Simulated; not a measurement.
**HgF2: a single-point run**

The task is a single-point run on HgF2. The structure is shown as the input types it.

Method: density functional or hybrid calculation with the settings of its input, plane waves (as first typed).

## 1. The starting structure

The structure is cubic, space group Fm-3m (No. 225). The conventional cell has a = 5.520 Å, b = 5.520 Å, c = 5.520 Å, α = 90.00°, β = 90.00°, γ = 90.00°. Hg (site symmetry m-3m) is surrounded by 8 F at 2.39 Å. F (site symmetry -43m) has 4 Hg at 2.39 Å as nearest neighbours.

The cell carries a charge of +0.1 e.

As a file:

```
Hg F
1.0
     0.00000    2.76010    2.76010
     2.76010    0.00000    2.76010
     2.76010    2.76010    0.00000
Hg F
1 2
Direct
  0.00000 0.00000 0.00000
  0.25000 0.25000 0.25000
  0.75000 0.75000 0.75000
```

## 2. The run

input.yaml reads:

```yaml
crystal:
  lattice:
    - [0.0, 2.7600953082, 2.7600953082]
    - [2.7600953082, 0.0, 2.7600953082]
    - [2.7600953082, 2.7600953082, 0.0]
  atoms:
    - { symbol: Hg, position: [0.0, 0.0, 0.0] }
    - { symbol: F, position: [0.25, 0.25, 0.25] }
    - { symbol: F, position: [0.75, 0.75, 0.75] }
kpoints:
  mp_grid: { grid: [6, 6, 6] }
hamiltonian:
  xc: pbe
scf:
  occupations: { method: fixed }
  n_extra_bands: 4
  max_iter: 89
output:
  forces: true
  stress: true
  eigenvalues: true
total_charge: 0.1
```

Started as:

```sh
$ dft run input.yaml --threads 4 --pin off --max-ram 3686MiB --backend cpu --events-out ev --progress --plain --runs-dir out
```

What happens when this is run?

Nothing was computed: the input was turned down at the start. It says: «inconsistent input (total_charge, scf.occupations.method): 0.1 gives a fractional electron count (33.900) which fixed/explicit occupations and the σ = 0 step fill (a smearing width below the step floor) cannot realise ...»

The typed charge leaves an electron count that fixed occupations can't fill in whole bands.

Remedy: remove the charge, or use smearing if the charged cell is meant.

Run time: the run behind this (3 atoms in its input) lasted 0.05 s of wall time on 4 threads (processor not recorded). The program was a development build.
